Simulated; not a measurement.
# Ga3AsP2: what a guessed cell relaxes into

Where does this trial cell of Ga3AsP2 go when cell and atoms are let free?

Program: an electronic-structure code. Level of theory: DFT PBE, scalar-relativistic, plane waves, PAW. These are calculated values, not measurements.

### Step 1. Starting point

It takes space group I-4m2 (No. 119, tetragonal). The conventional cell has a = 3.834 Å, b = 3.834 Å, c = 16.268 Å, α = 90.00°, β = 90.00°, γ = 90.00°. Around Ga (site symmetry 2mm) lie 2 As at 2.35 Å and 2 P at 2.35 Å. Ga (site symmetry -4m2) is surrounded by 4 P at 2.35 Å. P (site symmetry 2mm) is surrounded by 4 Ga at 2.35 Å. As (site symmetry -4m2) is surrounded by 4 Ga at 2.35 Å.

Coordinates:

```cif
data_structure
_symmetry_space_group_name_H-M 'P 1'
_symmetry_Int_Tables_number 1
_cell_length_a 8.5738
_cell_length_b 8.5738
_cell_length_c 8.5738
_cell_angle_alpha 154.158
_cell_angle_beta 154.158
_cell_angle_gamma 36.870
_cell_volume 119.58
loop_
_atom_site_label
_atom_site_type_symbol
_atom_site_fract_x
_atom_site_fract_y
_atom_site_fract_z
_atom_site_occupancy
Ga1 Ga 0.83333 0.83333 0.00000 1
Ga2 Ga 0.50000 0.50000 0.00000 1
Ga3 Ga 0.16667 0.16667 0.00000 1
P1 P 0.58333 0.08333 0.50000 1
P2 P 0.91667 0.41667 0.50000 1
As1 As 0.25000 0.75000 0.50000 1
```

The start is an ordering of an alloy on its end members' structure types: elements ordered on the sites of the GaP type, As/P on P (I-4m2, No. 119).

### Step 2. A first look at the guess

Contents of input.yaml:

```yaml
crystal:
  lattice:
    - [-1.91716525, 1.91716525, 8.13384329]
    - [1.91716525, -1.91716525, 8.13384329]
    - [1.91716525, 1.91716525, -8.13384329]
  atoms:
    - { symbol: Ga, position: [0.83333333, 0.83333333, 0.0] }
    - { symbol: Ga, position: [0.5, 0.5, 0.0] }
    - { symbol: Ga, position: [0.16666667, 0.16666667, 0.0] }
    - { symbol: P, position: [0.58333333, 0.08333333, 0.5] }
    - { symbol: P, position: [0.91666667, 0.41666667, 0.5] }
    - { symbol: As, position: [0.25, 0.75, 0.5] }
basis:
  ecutwfc: 420
kpoints:
  mp_grid: { grid: [6, 6, 6] }
hamiltonian:
  xc: pbe
scf:
  occupations: { method: gaussian, width: 0.1 }
  lower_state_search: "off"
output:
  forces: true
  stress: true
  eigenvalues: true
```

Run with:

```bash
$ dft run input.yaml --threads 1 --pin off --max-ram 2560MiB --backend cpu --events-out ev --progress --plain --runs-dir out
```

Standard output:

```text
Warning: RAYON_NUM_THREADS=1 ignored (pool sized by the plan → 1); use --threads N
basis.fft_grid_basis auto: the FFT boxes are laid along the combinations [[1, 0, 1], [0, 1, 1], [0, 0, 1]] of the cell's own vectors, 3.834, 3.834 and 8.574 Å long. The dense box has 27×27×60 points. Along the cell's own vectors, as sized, it would have 60×60×60, 4.94 times as many. Of the 8 symmetry operations that the crystal satisfies within crystal.symmetry.tolerance (time reversal apart; of a slab, those that keep its plane) the dense box along the cell's own vectors carries 8, and the one as laid loses 6 of those. basis.fft_grid_basis: typed keeps the cell's own vectors: state it where this run's energies or levels are differenced outside the engine with another run's, or held beside a run that keeps those vectors.
Engine: dft, x86_64-unknown-linux-gnu
Pseudopotentials: kind: paw
Pseudopotential: Ga, paw, valence charge 13, recommended cutoff 420 eV (normal), Ga.paw
Pseudopotential: P, paw, valence charge 5, recommended cutoff 420 eV (normal), P.paw
Pseudopotential: As, paw, valence charge 15, recommended cutoff 420 eV (normal), As.paw
Functional definition: PBE
  parameter kappa = 0.804
  parameter beta = 0.06672455060314922
  exchange = pbe_x(kappa = kappa, mu = beta*pi^2/3)
  correlation = pbe_c(beta = beta)
Crystal: 6 atoms, lattice volume = 119.584 Å³
Basis set: ecut = 420 eV, 2303 PW (Γ), FFT grids on a1+a3, a2+a3, a3, exchange–correlation on 54×54×120 points (8 copies of the dense FFT grid, shifted against one another)
Bands: 39, of which v1, the nominal top of the filled ones, is band 32 counted from 1 (31 counted from 0)
Symmetry: 8 space group operations
Space group: I-4m2 (ITA 119), of the structure as read, at distance tolerance 4.9e-5 Å
k-points: 30 of 216 (time reversal used)
Non-local potential: Ga, projectors of the file, l = 0: 2, l = 1: 2, l = 2: 3, l = 3: 1
Non-local potential: P, projectors of the file, l = 0: 2, l = 1: 2, l = 2: 2
Non-local potential: As, projectors of the file, l = 0: 2, l = 1: 2, l = 2: 3, l = 3: 1
PAW form: soft (Blöchl's): semilocal exchange-correlation on the pseudo side does not see the compensation charge
PAW one-centre angular grid: Ga, 590 points (default); XC on 64 Gauss nodes
PAW one-centre angular grid: P, 110 points (default); XC on 64 Gauss nodes
PAW one-centre angular grid: As, 590 points (default); XC on 64 Gauss nodes
Initial density: superposition of atomic densities (neutral atoms: chi_scale 0, normalization atom), corrected by the library's trained network
Initial wavefunctions: pseudopotential atomic-orbital guess
Functional: x = pbe(κ = 0.804, μ = 0.2195149727645171), c = pbe(β = 0.06672455060314922)
SCF iter   1: F=—  HF=-17718.612978 eV  |F-HF|=—  |Δ(HF+E_count)|=         —  Δρ=1.44e-3  dr2=3.88e-3  ethr=1.77e-3  ⟨swp⟩=6.8  Hψ=4973  notcnv=0
preconditioner: auto → Resta (q_TF=auto, 2.458 Å⁻¹)  ε∞=4.0  [insulator: Δε(μ)=1.432 eV  Ē_g=14.373 eV  σ=0.100 eV  W_gap=1.00  n_scr=34 (ndim 8)  ℏωp=25.0 eV  f_vac=0.023  D(μ)=0.00/eV (n_scr^D=0)  ε∞_Penn≈4.0]
SCF iter   2: F=—  HF=-17718.607876 eV  |F-HF|=—  |Δ(HF+E_count)|=   5.10e-3  Δρ=1.03e-3  dr2=1.11e-3  ethr=6.07e-6  ⟨swp⟩=3.0  Hψ=2307  notcnv=0
SCF iter   3: F=—  HF=-17718.607703 eV  |F-HF|=—  |Δ(HF+E_count)|=   1.73e-4  Δρ=3.84e-4  dr2=2.81e-4  ethr=1.73e-6  ⟨swp⟩=2.0  Hψ=1652  notcnv=0
automatic band count: iteration 3 solves 38 bands in place of 39: the levels show a gap, and the empty bands left out lie too high to hold charge; the band table lists the bands solved (type scf.n_extra_bands for more)
SCF iter   4: F=—  HF=-17718.607758 eV  |F-HF|=—  |Δ(HF+E_count)|=   5.46e-5  Δρ=1.60e-4  dr2=3.28e-5  ethr=4.39e-7  ⟨swp⟩=2.0  Hψ=1475  notcnv=0
SCF iter   5: F=—  HF=-17718.607793 eV  |F-HF|=—  |Δ(HF+E_count)|=   3.55e-5  Δρ=4.75e-5  dr2=4.23e-6  ethr=5.13e-8  ⟨swp⟩=2.0  Hψ=1925  notcnv=0
SCF iter   6: F=—  HF=-17718.607799 eV  |F-HF|=—  |Δ(HF+E_count)|=   5.97e-6  Δρ=1.77e-5  dr2=3.28e-7  ethr=6.61e-9  ⟨swp⟩=2.0  Hψ=2076  notcnv=0
SCF iter   7: F=-17718.607799 eV  HF=-17718.607799 eV  |F-HF|=6.96e-9  |Δ(HF+E_count)|=   3.57e-8  Δρ=7.14e-6  dr2=3.95e-8  ethr=1.56e-10  ⟨swp⟩=8.8  Hψ=6088  notcnv=0
SCF 1 converged in 7 iterations: F = -17718.607799 eV  dr2 = 3.95e-8
SCF converged after 7 iterations
Free energy (F): -17718.607799 eV
Harris-Foulkes:  -17718.607799 eV  (|F-HF|=6.96e-9)
Internal energy: -17718.607799 eV  (E = F + TS)
E sigma→0 (E₀):  -17718.607799 eV
Fermi energy:    8.914921 eV
--- Per-component energies (eV) ---
  E_band       = -395.727782
  E_kinetic    = 596.965922
  E_local      = -8681.261299  (includes V_loc(G=0)·N_el)
  E_nonlocal   = 671.588428
  E_hartree    = 4205.610045
  E_xc         = -412.606703
  E_vxc        = -378.988503  (∫ρ·V_xc dr)
  E_paw        = -8939.843420  (= ΣΔE_a)
  E_vpaw       = -1015.240908  (= ΣTr[D̂ρ^β])
  E_aug_tail   = -0.000341  (compensation charges beyond the density's cutoff)
  E_ewald      = -5159.060430
  E_smearing   = -0.000000  (= −TS)
  E_closure    = 0.000000  (closes the sum)
  Σ components = -17718.607799   (vs F -17718.607799, Δ=0.00e0)
--- Forces (eV/Å), atoms counted from 1 ---
  atom   1  Ga     0.00000000     0.00000000     0.90495363
  atom   2  Ga     0.00000000    -0.00000000     0.00000000
  atom   3  Ga     0.00000000     0.00000000    -0.90495363
  atom   4  P     -0.00000000    -0.00000000    -0.05935788
  atom   5  P     -0.00000000     0.00000000     0.05935788
  atom   6  As    -0.00000000    -0.00000000     0.00000000
  max |Σ_I F_I| component: 1.99e-17 eV/Å
--- Stress (GPa, compression-positive) ---
        7.935976       0.000000       0.000000
        0.000000       7.935976       0.000000
        0.000000       0.000000       7.711469
  P = ⅓ Tr σ = 7.8611 GPa (78.611 kbar)
--- Band table (eV; the first three rows and the last of 30) ---
  k-point 0: bands = ["-26.9139", "-26.9132", "-26.9132", "-26.9006", "-26.8969", "-6.7026", "-6.6243", "-6.5590", "-6.5590", "-6.5110", "-6.5110", "-6.5107", "-6.4864", "-6.4696", "-6.4528", "-6.4431", "-6.4280", "-6.4280", "-6.3794", "-6.3488", "-4.8398", "-3.0876", "-2.7700", "2.9279", "2.9523", "5.7911", "5.7911", "5.8142", "5.8142", "8.1841", "8.1924", "8.1924", "9.7868", "9.8499", "9.9942", "10.9858", "11.0345", "12.0226"]
  k-point 1: bands = ["-26.9134", "-26.9134", "-26.9129", "-26.9002", "-26.8972", "-6.7050", "-6.6145", "-6.5893", "-6.5481", "-6.5268", "-6.5258", "-6.4846", "-6.4743", "-6.4657", "-6.4577", "-6.4564", "-6.4360", "-6.4268", "-6.3720", "-6.3554", "-4.3513", "-2.7648", "-2.4398", "2.3805", "2.3990", "4.7267", "4.7426", "5.8158", "5.9805", "6.0013", "7.0999", "7.1023", "10.8886", "11.7374", "11.8493", "12.0259", "12.4778", "12.5337"]
  k-point 2: bands = ["-26.9138", "-26.9138", "-26.9110", "-26.8994", "-26.8978", "-6.7336", "-6.6259", "-6.6176", "-6.5297", "-6.5192", "-6.5157", "-6.4800", "-6.4774", "-6.4548", "-6.4527", "-6.4503", "-6.4428", "-6.4140", "-6.3710", "-6.3581", "-3.0640", "-2.0744", "-1.7517", "1.5580", "1.6153", "2.9413", "3.8708", "3.9003", "5.7997", "5.8031", "6.0971", "6.1026", "9.8180", "10.5622", "10.6286", "11.0100", "14.2644", "14.3547"]
  k-point 29: bands = ["-26.9139", "-26.9132", "-26.9132", "-26.9006", "-26.8969", "-6.7075", "-6.6072", "-6.5555", "-6.5555", "-6.5279", "-6.5168", "-6.5168", "-6.4897", "-6.4667", "-6.4521", "-6.4438", "-6.4257", "-6.4257", "-6.3790", "-6.3488", "-4.5451", "-4.0641", "-1.6918", "1.1601", "5.3186", "5.3186", "5.7787", "5.8568", "7.0387", "7.0387", "7.1657", "7.1657", "9.6748", "9.9114", "10.8163", "10.9777", "11.9430", "12.1053"]
```

Run time: 23 s. Hardware: 1 thread of Intel Xeon at 2.50GHz (Skylake/Cascade Lake), shared host; peak memory 0.42 GiB.

From the probe: pressure 7.9 GPa, largest force 0.90 eV/Å, gap on this mesh 1.44 eV. A cheap, loose relaxation comes first.

[end of part 1 of 3]
